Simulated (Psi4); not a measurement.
# A Psi4 job on AlNH3Cl3 (SMILES [NH3+][Al-]([Cl])([Cl])[Cl])

Wanted: energy and forces of AlNH3Cl3.

The results are computed with Psi4 1.11.

**1. Starting point**

AlNH3Cl3: 8 atoms, total charge 0, spin state singlet. SMILES: `[NH3+][Al-]([Cl])([Cl])[Cl]`. The coordinates come from a PBE0-D4/def2-TZVP relaxation.

Bond lengths: N1–Al2 1.997 Å, Al2–Cl3 2.111 Å, Al2–Cl4 2.111 Å, Al2–Cl5 2.111 Å, N1–H6 1.016 Å, N1–H7 1.016 Å, N1–H8 1.016 Å. Some angles: N1–Al2–Cl3 101.0°, N1–Al2–Cl4 101.0°, N1–Al2–Cl5 101.0°, Cl3–Al2–Cl4 116.5°, Cl3–Al2–Cl5 116.4°, Cl4–Al2–Cl5 116.4°, Al2–N1–H6 110.8°, Al2–N1–H7 110.8°, Al2–N1–H8 110.8°, H6–N1–H7 108.1°.

**2. The run**

Input file job.py:

```python
import psi4

psi4.set_memory(1600000000)
psi4.set_num_threads(1)
psi4.core.set_output_file('psi4.out', False)

molecule = psi4.geometry("""
0 1
N     -0.688700    -0.243700     0.686900
Al     0.690200     0.222000    -0.679800
Cl     2.132400    -1.278300    -0.324300
Cl    -0.431600     0.046500    -2.459600
Cl     1.204500     2.180300    -0.081700
H     -0.296800    -0.203400     1.623800
H     -1.472100     0.402400     0.644500
H     -1.045700    -1.183000     0.534400
symmetry c1
""")

psi4.set_options({
    'basis': 'def2-SVPD',
    'reference': 'rks',
    'scf_type': 'df',
    'soscf': True,
})

energy_value = psi4.gradient("r2scan")
print('gradient / Eh bohr^-1')
print(energy_value.np.round(6))
for k, v in sorted(psi4.core.scalar_variables().items()):
    print(f'{k:45s} {v:18.10f}')
```

Started as:

```
python job.py
```

psi4.out:

```text
gradient() will perform analytic gradient computation.

   => Loading Basis Set <=

    Name: DEF2-SVPD
    Role: ORBITAL
    Keyword: BASIS

         ---------------------------------------------------------
                                   SCF
                              RKS Reference
                        1 Threads,   1525 MiB Core
         ---------------------------------------------------------

  ==> Geometry <==

    Molecular point group: c1
    Full point group: C1

    Geometry (in Angstrom), charge = 0, multiplicity = 1:

       Center              X                  Y                   Z               Mass
    ------------   -----------------  -----------------  -----------------  -----------------
         N           -1.412182392870    -0.477079391247     1.399425291950    14.003074004430
         AL          -0.033282392870    -0.011379391247     0.032725291950    26.981538530000
         CL           1.408917607130    -1.511679391247     0.388225291950    34.968852682000
         CL          -1.155082392870    -0.186879391247    -1.747074708050    34.968852682000
         CL           0.481017607130     1.946920608753     0.630825291950    34.968852682000
         H           -1.020282392870    -0.436779391247     2.336325291950     1.007825032230
         H           -2.195582392870     0.169020608753     1.357025291950     1.007825032230
         H           -1.769182392870    -1.416379391247     1.246925291950     1.007825032230

  Running in c1 symmetry.

  Rotational constants: A =      0.05337  B =      0.05335  C =      0.03719 [cm^-1]
  Rotational constants: A =   1599.96001  B =   1599.24391  C =   1114.88897 [MHz]
  Nuclear repulsion =  420.704226816313280

  Charge       = 0
  Multiplicity = 1
  Electrons    = 74
  Nalpha       = 37
  Nbeta        = 37

  ==> Algorithm <==

  SCF Algorithm Type is DF.
  DIIS enabled.
  MOM disabled.
  Fractional occupation disabled.
  Guess Type is SAD.
  Energy threshold   = 1.00e-08
  Density threshold  = 1.00e-08
  Integral threshold = 1.00e-12

  ==> Primary Basis <==

  Basis Set: DEF2-SVPD
    Blend: DEF2-SVPD
    Number of shells: 63
    Number of basis functions: 149
    Number of Cartesian functions: 159
    Spherical Harmonics?: true
    Max angular momentum: 2

  ==> DFT Potential <==

   => LibXC <=

    Version 7.1.2

   => Composite Functional: R2SCAN <=

    r2SCAN Meta-GGA XC Functional  (0.1021/acs.jpclett.0c02405)

    Deriv               =              1
    GGA                 =           TRUE
    Meta                =           TRUE

    Exchange Hybrid     =          FALSE
    MP2 Hybrid          =          FALSE

   => Exchange Functionals <=

    1.0000   XC_MGGA_X_R2SCAN

   => Correlation Functionals <=

    1.0000   XC_MGGA_C_R2SCAN

   => LibXC Density Thresholds  <==

    XC_MGGA_C_R2SCAN:  1.00E-15
    XC_MGGA_X_R2SCAN:  1.00E-11

   => Molecular Quadrature <=

    Radial Scheme          =       TREUTLER
    Pruning Scheme         =           NONE
    Nuclear Scheme         =       TREUTLER

    Blocking Scheme        =         OCTREE
    BS radius alpha        =              1
    Pruning alpha          =              1
    Radial Points          =             75
    Spherical Points       =            302
    Total Points           =         172595
    Total Blocks           =           1392
    Max Points             =            256
    Max Functions          =            141
    Weights Tolerance      =       1.00E-15

   => Loading Basis Set <=

    Name: (DEF2-SVPD AUX)
    Role: JKFIT
    Keyword: DF_BASIS_SCF

  ==> Integral Setup <==

  DFHelper Memory: AOs need 0.112 GiB; user supplied 0.112 GiB.
  SCF_SUBTYPE=INCORE selected. In-core MEM_DF algorithm will be used.
  Using in-core AOs.

  ==> MemDFJK: Density-Fitted J/K Matrices <==

    J tasked:                   Yes
    K tasked:                    No
    wK tasked:                   No
    Memory [MiB]:               114
    Algorithm:                 Core
    Schwarz Cutoff:           1E-12
    Mask sparsity (%):       1.9278
    Fitting Condition:        1E-10

   => Auxiliary Basis Set <=

  Basis Set: (DEF2-SVPD AUX)
    Blend: DEF2-UNIVERSAL-JKFIT
    Number of shells: 195
    Number of basis functions: 643
    Number of Cartesian functions: 773
    Spherical Harmonics?: true
    Max angular momentum: 4

  Cached 50.0% of DFT collocation blocks in 0.735 [GiB].

  Minimum eigenvalue in the overlap matrix is 1.4927243801E-04.
  Reciprocal condition number of the overlap matrix is 1.6332589384E-05.
    Using symmetric orthogonalization.

  ==> Pre-Iterations <==

  SCF Guess: Superposition of Atomic Densities via on-the-fly atomic UHF (no occupation information).

   -------------------------
    Irrep   Nso     Nmo
   -------------------------
     A        149     149
   -------------------------
    Total     149     149
   -------------------------

  ==> Iterations <==

                           Total Energy        Delta E     RMS |[F,P]|

   @DF-RKS iter SAD: -1678.88705159785104   -1.67889e+03   0.00000e+00
   @DF-RKS iter   1: -1678.93760078569062   -5.05492e-02   5.14500e-03 ADIIS/DIIS
   @DF-RKS iter   2: -1678.76445264370409    1.73148e-01   6.40287e-03 ADIIS/DIIS
```

The script printed:

```text
Traceback (most recent call last):
  File "job.py", line 27, in <module>
    energy_value = psi4.gradient("r2scan")
RuntimeError:
Fatal Error: Vx: RKS does not support rotated V builds for MGGA's
```

Run time: 7.2 s. Hardware: 1 thread of Intel Xeon 6975P-C (Granite Rapids), shared host; peak memory 1.1 GiB.

**3. Diagnosis**

The program stopped with an error.

The log says `Fatal Error: Vx: RKS does not support rotated V builds for MGGA's`. To mend it: soscf at its default in place of yes. The program turns down these settings as typed.
